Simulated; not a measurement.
# MgSe: how the settings move a single-point run

Question: which choices in the input matter for MgSe? The cell is built on a prototype (CsCl type) and needn't be the phase found in nature.

Program: an electronic-structure code. Level of theory: reference: DFT, PBEsol, plane waves, PAW. These are calculated values, not measurements.

3 further runs of the same task are left out: 3 that didn't finish.

## (1) The structure to begin with

Symmetry: Pm-3m, No. 221, cubic system. The conventional cell has a = 3.430 Å, b = 3.430 Å, c = 3.430 Å, α = 90.00°, β = 90.00°, γ = 90.00°. Mg (site symmetry m-3m) is surrounded by 8 Se at 2.97 Å. Around Se (site symmetry m-3m) lie 8 Mg at 2.97 Å.

Structure file:

```cif
data_structure
_symmetry_space_group_name_H-M 'Pm-3m'
_symmetry_Int_Tables_number 221
_cell_length_a 3.4299
_cell_length_b 3.4299
_cell_length_c 3.4299
_cell_angle_alpha 90.000
_cell_angle_beta 90.000
_cell_angle_gamma 90.000
_cell_volume 40.35
loop_
_atom_site_label
_atom_site_type_symbol
_atom_site_symmetry_multiplicity
_atom_site_Wyckoff_symbol
_atom_site_fract_x
_atom_site_fract_y
_atom_site_fract_z
_atom_site_occupancy
Mg1 Mg 1 a 0.00000 0.00000 0.00000 1
Se1 Se 1 b 0.50000 0.50000 0.50000 1
```

## (2) Reference

input.yaml

```yaml
crystal:
  lattice:
    - [3.4298717665, 0.0, 0.0]
    - [0.0, 3.4298717665, 0.0]
    - [0.0, 0.0, 3.4298717665]
  atoms:
    - { symbol: Mg, position: [0.0, 0.0, 0.0] }
    - { symbol: Se, position: [0.5, 0.5, 0.5] }
kpoints:
  mp_grid: { grid: [6, 6, 6] }
hamiltonian:
  xc: pbesol
scf:
  occupations: { method: fermi_dirac, width: 0.02 }
  n_extra_bands: 4
output:
  forces: true
  stress: true
  eigenvalues: true
  write_density: true
  write_potential: true
  elf: true
  volumetric_format: npy
```

Run with:

```console
> dft run input.yaml --threads 4 --pin off --max-ram 3686MiB --backend cpu --events-out ev --progress --plain --runs-dir out
```

What it wrote, cut to the lines that bear on the results:

```text
Warning: RAYON_NUM_THREADS=4 ignored (pool sized by the plan → 4); use --threads N
scf.n_extra_bands = 4 over 13 filled bands (N_el = 26.0): the run solves 17 bands
[...]
Pseudopotentials: kind: paw
Pseudopotential: Mg, paw, valence charge 10, recommended cutoff 420 eV (normal), Mg.paw
Pseudopotential: Se, paw, valence charge 16, recommended cutoff 420 eV (normal), Se.paw
Functional definition: PBEsol
[...]
Crystal: 2 atoms, lattice volume = 40.349 Å³
Basis set: ecut = 420 eV, 751 PW (Γ), exchange–correlation on 48×48×48 points (8 copies of the dense FFT grid, shifted against one another)
Bands: 17, of which v1, the nominal top of the filled ones, is band 13 counted from 1 (12 counted from 0)
Symmetry: 48 space group operations
Space group: Pm-3m (ITA 221), of the structure as read, at distance tolerance 3.4e-5 Å
k-points: 20 of 216
[...]
SCF iter   1: F=—  HF=-7337.693478 eV  |F-HF|=—  |Δ(HF+E_count)|=         —  Δρ=2.40e-3  dr2=2.74e-3  ethr=1.77e-3  ⟨swp⟩=6.2  Hψ=1641  notcnv=0
[...]
SCF iter   6: F=-7337.692272 eV  HF=-7337.692272 eV  |F-HF|=5.96e-10  |Δ(HF+E_count)|=   2.27e-8  Δρ=1.43e-6  dr2=9.82e-10  ethr=1.41e-10  ⟨swp⟩=4.8  Hψ=1809  notcnv=0
[...]
SCF converged after 6 iterations
Free energy (F): -7337.692272 eV
[...]
E sigma→0 (E₀):  -7337.691516 eV
Entropy (-TS):   -0.001512 eV (-0.756 meV/atom)
Fermi energy:    9.227449 eV
[...]
--- Forces (eV/Å), atoms counted from 1 ---
  atom   1  Mg    -0.00000000    -0.00000000     0.00000000
  atom   2  Se     0.00000000    -0.00000000     0.00000000
[...]
--- Stress (GPa, compression-positive) ---
       -0.772491      -0.000000       0.000000
        0.000000      -0.772491       0.000000
        0.000000       0.000000      -0.772491
  P = ⅓ Tr σ = -0.7725 GPa (-7.725 kbar)
--- Band table (eV; the first three rows and the last of 20) ---
  k-point 0: bands = ["-67.5438", "-38.1958", "-38.1958", "-38.1955", "-38.1955", "-38.1955", "-34.4799", "-34.4799", "-34.4799", "-5.0084", "7.8381", "7.8381", "7.8381", "8.9831", "13.0994", "13.0994", "20.2624"]
[...]
```

Run time: 1 s. Hardware: 4 threads of Arm Neoverse N1, shared host; peak memory 0.36 GiB.

## (3) Changed: mp_grid.shift [0, 0, 0.5]

input.yaml, as its differences from that of step 2:

```diff
@@ -9,3 +9,3 @@
 kpoints:
-  mp_grid: { grid: [6, 6, 6] }
+  mp_grid: { grid: [6, 6, 6], shift: [0, 0, 0.5] }
 hamiltonian:
@@ -19,5 +19 @@
   eigenvalues: true
-  write_density: true
-  write_potential: true
-  elf: true
-  volumetric_format: npy
```

Run with:

```console
> dft run input.yaml --threads 4 --pin off --max-ram 3686MiB --backend cpu --events-out ev --progress --plain --runs-dir out
```

What it wrote, cut to the lines that bear on the results:

```text
Warning: crystal.symmetry: narrowed to the stabiliser of the k-point mesh — unitary ops 48 → 16; excluded 32 operations that carry a point of the 6×6×6 mesh (shift [0, 0, 0.5]) off the mesh (the run samples exactly the mesh kpoints.mp_grid names, as under crystal.symmetry.detect: false, [...]
Warning: RAYON_NUM_THREADS=4 ignored (pool sized by the plan → 4); use --threads N
scf.n_extra_bands = 4 over 13 filled bands (N_el = 26.0): the run solves 17 bands
[...]
[... 4 set-up lines as earlier in the session ...]
[...]
Crystal: 2 atoms, lattice volume = 40.349 Å³
Basis set: ecut = 420 eV, 751 PW (Γ), exchange–correlation on 48×48×48 points (8 copies of the dense FFT grid, shifted against one another)
Bands: 17, of which v1, the nominal top of the filled ones, is band 13 counted from 1 (12 counted from 0)
Symmetry: 16 space group operations
k-points: 30 of 216
[...]
SCF iter   1: F=—  HF=-7337.703026 eV  |F-HF|=—  |Δ(HF+E_count)|=         —  Δρ=2.69e-3  dr2=3.59e-3  ethr=1.77e-3  ⟨swp⟩=6.0  Hψ=2465  notcnv=0
[...]
SCF iter   6: F=-7337.701489 eV  HF=-7337.701489 eV  |F-HF|=5.40e-9  |Δ(HF+E_count)|=   5.03e-8  Δρ=3.32e-6  dr2=7.45e-9  ethr=3.85e-10  ⟨swp⟩=5.0  Hψ=2082  notcnv=0
[...]
SCF converged after 6 iterations
Free energy (F): -7337.701489 eV
[...]
E sigma→0 (E₀):  -7337.701008 eV
Entropy (-TS):   -0.000961 eV (-0.480 meV/atom)
Fermi energy:    8.953313 eV
[...]
--- Forces (eV/Å), atoms counted from 1 ---
  atom   1  Mg    -0.00000000     0.00000000     0.00000000
  atom   2  Se     0.00000000     0.00000000     0.00000000
[...]
--- Stress (GPa, compression-positive) ---
       -2.457543       0.000000       0.000000
        0.000000      -2.457543       0.000000
        0.000000       0.000000       0.668806
  P = ⅓ Tr σ = -1.4154 GPa (-14.154 kbar)
--- Band table (eV; the first three rows and the last of 30) ---
  k-point 0: bands = ["-67.4402", "-38.3504", "-38.3503", "-38.3370", "-38.3370", "-38.3328", "-34.3808", "-34.3752", "-34.3752", "-5.0244", "6.9374", "7.8181", "7.8181", "9.5510", "13.1692", "13.5692", "19.6938"]
[...]
```

It took 0.93 s on 4 threads of Arm Neoverse N1, shared host; peak memory 0.36 GiB.

Changing the k-point mesh moves the energy by -4.6 meV/atom, and the pressure goes from -0.8 to -1.4 GPa. Sampling errors of the energy have no fixed sign.

## (4) Changed: ecutwfc 500

input.yaml, as its differences from that of step 2:

```diff
@@ -19,5 +19,3 @@
   eigenvalues: true
-  write_density: true
-  write_potential: true
-  elf: true
-  volumetric_format: npy
+basis:
+  ecutwfc: 500
```

Run with:

```console
> dft run input.yaml --threads 4 --pin off --max-ram 3686MiB --backend cpu --events-out ev --progress --plain --runs-dir out
```

What it wrote, cut to the lines that bear on the results:

```text
Warning: RAYON_NUM_THREADS=4 ignored (pool sized by the plan → 4); use --threads N
scf.n_extra_bands = 4 over 13 filled bands (N_el = 26.0): the run solves 17 bands
[...]
[... 4 set-up lines as earlier in the session ...]
[...]
Crystal: 2 atoms, lattice volume = 40.349 Å³
Basis set: ecut = 500 eV, 1021 PW (Γ), exchange–correlation on 54×54×54 points (8 copies of the dense FFT grid, shifted against one another)
Bands: 17, of which v1, the nominal top of the filled ones, is band 13 counted from 1 (12 counted from 0)
[... 2 set-up lines as earlier in the session ...]
k-points: 20 of 216
[...]
SCF iter   1: F=—  HF=-7337.693853 eV  |F-HF|=—  |Δ(HF+E_count)|=         —  Δρ=2.40e-3  dr2=2.68e-3  ethr=1.77e-3  ⟨swp⟩=6.2  Hψ=1644  notcnv=0
[...]
SCF iter   6: F=-7337.692801 eV  HF=-7337.692801 eV  |F-HF|=5.65e-10  |Δ(HF+E_count)|=   6.33e-9  Δρ=1.33e-6  dr2=8.55e-10  ethr=1.01e-10  ⟨swp⟩=1.9  Hψ=1073  notcnv=0
[...]
SCF converged after 6 iterations
Free energy (F): -7337.692801 eV
[...]
E sigma→0 (E₀):  -7337.692045 eV
Entropy (-TS):   -0.001512 eV (-0.756 meV/atom)
Fermi energy:    9.227358 eV
[...]
--- Forces (eV/Å), atoms counted from 1 ---
  atom   1  Mg    -0.00000000     0.00000000    -0.00000000
  atom   2  Se     0.00000000     0.00000000     0.00000000
[...]
--- Stress (GPa, compression-positive) ---
       -0.773440       0.000000       0.000000
       -0.000000      -0.773440       0.000000
        0.000000       0.000000      -0.773440
  P = ⅓ Tr σ = -0.7734 GPa (-7.734 kbar)
--- Band table (eV; the first three rows and the last of 20) ---
  k-point 0: bands = ["-67.5448", "-38.1994", "-38.1994", "-38.1991", "-38.1991", "-38.1991", "-34.4810", "-34.4810", "-34.4810", "-5.0084", "7.8380", "7.8380", "7.8380", "8.9829", "13.0992", "13.0992", "20.2616"]
[...]
```

Wall time 0.95 s (4 threads of Arm Neoverse N1, shared host); peak memory 0.36 GiB.

Changing the cutoff hardly moves the energy: -0.3 meV/atom.

## (5) Variant: xc_grid 3

input.yaml, as its differences from that of step 2:

```diff
@@ -19,5 +19,3 @@
   eigenvalues: true
-  write_density: true
-  write_potential: true
-  elf: true
-  volumetric_format: npy
+basis:
+  xc_grid: 3
```

Run with:

```console
> dft run input.yaml --threads 4 --pin off --max-ram 3686MiB --backend cpu --events-out ev --progress --plain --runs-dir out
```

What it wrote, cut to the lines that bear on the results:

```text
Warning: RAYON_NUM_THREADS=4 ignored (pool sized by the plan → 4); use --threads N
scf.n_extra_bands = 4 over 13 filled bands (N_el = 26.0): the run solves 17 bands
[...]
[... 4 set-up lines as earlier in the session ...]
[...]
Crystal: 2 atoms, lattice volume = 40.349 Å³
Basis set: ecut = 420 eV, 751 PW (Γ), exchange–correlation on 72×72×72 points (27 copies of the dense FFT grid, shifted against one another)
Bands: 17, of which v1, the nominal top of the filled ones, is band 13 counted from 1 (12 counted from 0)
[... 2 set-up lines as earlier in the session ...]
k-points: 20 of 216
[...]
SCF iter   1: F=—  HF=-7337.693441 eV  |F-HF|=—  |Δ(HF+E_count)|=         —  Δρ=2.40e-3  dr2=2.74e-3  ethr=1.77e-3  ⟨swp⟩=6.2  Hψ=1641  notcnv=0
[...]
SCF iter   6: F=-7337.692270 eV  HF=-7337.692270 eV  |F-HF|=5.88e-10  |Δ(HF+E_count)|=   2.30e-8  Δρ=1.42e-6  dr2=9.73e-10  ethr=1.40e-10  ⟨swp⟩=1.9  Hψ=1075  notcnv=0
[...]
SCF converged after 6 iterations
Free energy (F): -7337.692270 eV
[...]
E sigma→0 (E₀):  -7337.691514 eV
Entropy (-TS):   -0.001512 eV (-0.756 meV/atom)
Fermi energy:    9.227449 eV
[...]
--- Forces (eV/Å), atoms counted from 1 ---
  atom   1  Mg     0.00000000    -0.00000000     0.00000000
  atom   2  Se     0.00000000    -0.00000000    -0.00000000
[...]
--- Stress (GPa, compression-positive) ---
       -0.772473      -0.000000       0.000000
        0.000000      -0.772473       0.000000
        0.000000       0.000000      -0.772473
  P = ⅓ Tr σ = -0.7725 GPa (-7.725 kbar)
--- Band table (eV; the first three rows and the last of 20) ---
  k-point 0: bands = ["-67.5438", "-38.1958", "-38.1958", "-38.1955", "-38.1955", "-38.1955", "-34.4799", "-34.4799", "-34.4799", "-5.0084", "7.8381", "7.8381", "7.8381", "8.9831", "13.0994", "13.0994", "20.2624"]
[...]
```

Run time: 0.81 s. Hardware: 4 threads of Arm Neoverse N1, shared host; peak memory 0.36 GiB.

Changing the numerical grids leaves the energy as it was (0.0 meV/atom).

## (6) Variant: mp_grid.grid [8, 8, 1]

input.yaml, as its differences from that of step 2:

```diff
@@ -9,3 +9,3 @@
 kpoints:
-  mp_grid: { grid: [6, 6, 6] }
+  mp_grid: { grid: [8, 8, 1] }
 hamiltonian:
@@ -19,5 +19 @@
   eigenvalues: true
-  write_density: true
-  write_potential: true
-  elf: true
-  volumetric_format: npy
```

Run with:

```console
> dft run input.yaml --threads 4 --pin off --max-ram 3686MiB --backend cpu --events-out ev --progress --plain --runs-dir out
```

What it wrote, cut to the lines that bear on the results:

```text
Warning: crystal.symmetry: narrowed to the stabiliser of the k-point mesh — unitary ops 48 → 16; excluded 32 operations that carry a point of the 8×8×1 mesh (shift [0, 0, 0]) off the mesh (the run samples exactly the mesh kpoints.mp_grid names, as under crystal.symmetry.detect: false, and [...]
Warning: RAYON_NUM_THREADS=4 ignored (pool sized by the plan → 4); use --threads N
scf.n_extra_bands = 4 over 13 filled bands (N_el = 26.0): the run solves 17 bands
[...]
[... 4 set-up lines as earlier in the session ...]
[...]
Crystal: 2 atoms, lattice volume = 40.349 Å³
Basis set: ecut = 420 eV, 751 PW (Γ), exchange–correlation on 48×48×48 points (8 copies of the dense FFT grid, shifted against one another)
Bands: 17, of which v1, the nominal top of the filled ones, is band 13 counted from 1 (12 counted from 0)
[... 1 set-up line as earlier in the session ...]
k-points: 15 of 64
[...]
SCF iter   6: F=-7335.576606 eV  HF=-7335.576606 eV  |F-HF|=7.22e-9  |Δ(HF+E_count)|=   1.44e-6  Δρ=1.33e-5  dr2=3.61e-8  ethr=3.85e-10  ⟨swp⟩=3.4  Hψ=1008  notcnv=0
the search or the solves at the SCF's close seem to have found levels that the self-consistency loop had missed (the run counts 1). By its estimate they hold under 1e-12 electrons; where the run keeps them, the occupations were computed again with them
[...]
SCF converged after 6 iterations
Free energy (F): -7335.576606 eV
[...]
E sigma→0 (E₀):  -7335.575876 eV
Entropy (-TS):   -0.001459 eV (-0.730 meV/atom)
Fermi energy:    9.306776 eV
[...]
--- Forces (eV/Å), atoms counted from 1 ---
  atom   1  Mg     0.00000000     0.00000000     0.00000000
  atom   2  Se    -0.00000000    -0.00000000     0.00000000
[...]
--- Stress (GPa, compression-positive) ---
        9.153667       0.000000       0.000000
        0.000000       9.153667       0.000000
        0.000000       0.000000       9.248427
  P = ⅓ Tr σ = 9.1853 GPa (91.853 kbar)
--- Band table (eV; the first three rows and the last of 15) ---
  k-point 0: bands = ["-67.2550", "-38.1425", "-38.1409", "-37.9227", "-37.9227", "-37.8599", "-34.2028", "-34.2028", "-34.1767", "-4.9526", "7.8473", "7.8473", "7.9122", "9.0551", "13.0737", "13.2603", "20.3093"]
[...]
```

Wall time 0.86 s (4 threads of Arm Neoverse N1, shared host); peak memory 0.35 GiB.

Changing the k-point mesh moves the energy by +1.06 eV/atom, and the pressure goes from -0.8 to 9.2 GPa. Sampling errors of the energy have no fixed sign.

## (7) Changed: ecutwfc 250

input.yaml, as its differences from that of step 2:

```diff
@@ -19,5 +19,3 @@
   eigenvalues: true
-  write_density: true
-  write_potential: true
-  elf: true
-  volumetric_format: npy
+basis:
+  ecutwfc: 250
```

Run with:

```console
> dft run input.yaml --threads 4 --pin off --max-ram 3686MiB --backend cpu --events-out ev --progress --plain --runs-dir out
```

What it wrote, cut to the lines that bear on the results:

```text
Warning: basis.ecutwfc = 250 eV is below the records' recommended 420 eV, and the density's cutoff is lower with it unless basis.ecutrho_ratio is high enough to keep the records' density cutoff: compare with a run at a higher cutoff
Warning: RAYON_NUM_THREADS=4 ignored (pool sized by the plan → 4); use --threads N
scf.n_extra_bands = 4 over 13 filled bands (N_el = 26.0): the run solves 17 bands
[...]
[... 4 set-up lines as earlier in the session ...]
[...]
Crystal: 2 atoms, lattice volume = 40.349 Å³
Basis set: ecut = 250 eV, 365 PW (Γ), exchange–correlation on 36×36×36 points (8 copies of the dense FFT grid, shifted against one another)
Bands: 17, of which v1, the nominal top of the filled ones, is band 13 counted from 1 (12 counted from 0)
[... 2 set-up lines as earlier in the session ...]
k-points: 20 of 216
[...]
SCF iter   1: F=—  HF=-7337.154374 eV  |F-HF|=—  |Δ(HF+E_count)|=         —  Δρ=6.08e-3  dr2=5.15e-3  ethr=1.77e-3  ⟨swp⟩=5.5  Hψ=1460  notcnv=0
[...]
SCF iter   6: F=-7337.100652 eV  HF=-7337.100652 eV  |F-HF|=8.09e-10  |Δ(HF+E_count)|=   3.54e-8  Δρ=4.16e-6  dr2=5.25e-9  ethr=3.85e-10  ⟨swp⟩=4.5  Hψ=1241  notcnv=0
[...]
SCF converged after 6 iterations
Free energy (F): -7337.100652 eV
[...]
E sigma→0 (E₀):  -7337.099897 eV
Entropy (-TS):   -0.001510 eV (-0.755 meV/atom)
Fermi energy:    9.198086 eV
[...]
--- Forces (eV/Å), atoms counted from 1 ---
  atom   1  Mg    -0.00000000     0.00000000     0.00000000
  atom   2  Se     0.00000000     0.00000000     0.00000000
[...]
--- Stress (GPa, compression-positive) ---
       -0.643328       0.000000       0.000000
        0.000000      -0.643328       0.000000
        0.000000       0.000000      -0.643328
  P = ⅓ Tr σ = -0.6433 GPa (-6.433 kbar)
--- Band table (eV; the first three rows and the last of 20) ---
  k-point 0: bands = ["-67.7624", "-39.0186", "-39.0186", "-39.0176", "-39.0176", "-39.0176", "-34.6869", "-34.6869", "-34.6869", "-5.0386", "7.8139", "7.8139", "7.8139", "8.9578", "13.1304", "13.1304", "20.2476"]
[...]
```

It took 0.66 s on 4 threads of Arm Neoverse N1, shared host; peak memory 0.33 GiB.

Changing the cutoff moves the energy by +295.8 meV/atom. The lower cutoff gives the higher energy: the smaller basis describes the state less well. The log warns that the cutoff is under what these potentials recommend, so the shift is basis error.

## (8) A further run, with the input changed

input.yaml, as its differences from that of step 2:

```diff
@@ -15,2 +15,4 @@
   n_extra_bands: 4
+  mixing: { beta: 1.0 }
+  max_iter: 59
 output:
@@ -19,5 +21 @@
   eigenvalues: true
-  write_density: true
-  write_potential: true
-  elf: true
-  volumetric_format: npy
```

Run with:

```console
> dft run input.yaml --threads 4 --pin off --max-ram 3686MiB --backend cpu --events-out ev --progress --plain --runs-dir out
```

What it wrote, cut to the lines that bear on the results:

```text
Warning: RAYON_NUM_THREADS=4 ignored (pool sized by the plan → 4); use --threads N
scf.n_extra_bands = 4 over 13 filled bands (N_el = 26.0): the run solves 17 bands
[...]
[... 4 set-up lines as earlier in the session ...]
[...]
Crystal: 2 atoms, lattice volume = 40.349 Å³
Basis set: ecut = 420 eV, 751 PW (Γ), exchange–correlation on 48×48×48 points (8 copies of the dense FFT grid, shifted against one another)
Bands: 17, of which v1, the nominal top of the filled ones, is band 13 counted from 1 (12 counted from 0)
[... 2 set-up lines as earlier in the session ...]
k-points: 20 of 216
[...]
SCF iter   1: F=—  HF=-7337.693478 eV  |F-HF|=—  |Δ(HF+E_count)|=         —  Δρ=2.40e-3  dr2=2.74e-3  ethr=1.77e-3  ⟨swp⟩=6.2  Hψ=1641  notcnv=0
[...]
SCF iter   6: F=-7337.692272 eV  HF=-7337.692272 eV  |F-HF|=3.09e-11  |Δ(HF+E_count)|=   4.56e-9  Δρ=7.41e-7  dr2=1.02e-10  ethr=3.69e-11  ⟨swp⟩=2.0  Hψ=1221  notcnv=0
[...]
SCF converged after 6 iterations
Free energy (F): -7337.692272 eV
[...]
E sigma→0 (E₀):  -7337.691516 eV
Entropy (-TS):   -0.001512 eV (-0.756 meV/atom)
Fermi energy:    9.227429 eV
[...]
--- Forces (eV/Å), atoms counted from 1 ---
  atom   1  Mg    -0.00000000     0.00000000     0.00000000
  atom   2  Se     0.00000000     0.00000000     0.00000000
[...]
--- Stress (GPa, compression-positive) ---
       -0.772469      -0.000000       0.000000
        0.000000      -0.772469       0.000000
        0.000000       0.000000      -0.772469
  P = ⅓ Tr σ = -0.7725 GPa (-7.725 kbar)
--- Band table (eV; the first three rows and the last of 20) ---
  k-point 0: bands = ["-67.5438", "-38.1958", "-38.1958", "-38.1956", "-38.1956", "-38.1956", "-34.4799", "-34.4799", "-34.4799", "-5.0084", "7.8380", "7.8380", "7.8380", "8.9831", "13.0994", "13.0994", "20.2624"]
[...]
```

It took 0.8 s on 4 threads of Arm Neoverse N1, shared host; peak memory 0.35 GiB.

## (9) Can this result be trusted?

The run converged and reported no error. Convergence says nothing about whether the input makes sense.

In the input, scf.mixing.beta is 1.0. What could go wrong: mixing too aggressive. Here it converged all the same; such a setting changes the road, not the converged state.

The way back: delete scf.mixing.beta (the default then holds).

Energy and cycle count are those of the reference, so the change (mixing) left the result and the number of cycles as they were.

## (10) All runs together

```tsv
run	ending	energy change	pressure (GPa)	gap (eV)	force (eV/Å)	cycles	time
reference	converged	0	-0.8	0.00	0.00	6	1 s
1: mp_grid.shift [0, 0, 0.5]	converged	-4.6 meV/atom	-1.4	0.00	0.00	6	0.93 s
2: ecutwfc 500	converged	-0.3 meV/atom	-0.8	0.00	0.00	6	0.95 s
3: xc_grid 3	converged	0.0 meV/atom	-0.8	0.00	0.00	6	0.81 s
4: mp_grid.grid [8, 8, 1]	converged	+1.06 eV/atom	9.2	0.00	0.00	6	0.86 s
5: ecutwfc 250	converged	+295.8 meV/atom	-0.6	0.00	0.00	6	0.66 s
6: mixing.beta 1.0	converged	0.0 meV/atom	-0.8	0.00	0.00	6	0.8 s
```

Times don't compare one to one where runs were asked for different outputs or read a saved state (see the inputs); cycles may leave out searches for a lower state.

Residual by cycle in the longest SCF loop of each run; runs are numbered as in the table. The quantity is the density residual dr2, in eV.

```tsv
cycle	reference	run 1	run 2	run 3	run 4	run 5	run 6
1	0.00274	0.00359	0.00268	0.00274	0.152	0.00515	0.00274
2	1.4e-4	1.7e-4	1.3e-4	1.4e-4	0.0334	0.00241	0.00322
3	1.1e-5	1.8e-5	1.1e-5	1.1e-5	0.00207	3.4e-4	3.2e-5
4	1.6e-6	1.7e-6	1.5e-6	1.6e-6	5.9e-5	2.1e-5	2.5e-6
5	3.7e-8	3.0e-7	2.6e-8	3.6e-8	3.5e-6	2.6e-7	9.6e-9
6	9.8e-10	7.4e-9	8.6e-10	9.7e-10	3.6e-8	5.2e-9	1.0e-10
```

Of the converged runs whose energies compare with the reference's, «mp_grid.grid [8, 8, 1]» moves the energy most (+1.06 eV/atom). Run 5 ran under the cutoff that the potentials recommend, as the log warns, so basis error is mixed into its values, and swamps them where the cutoff is far short.
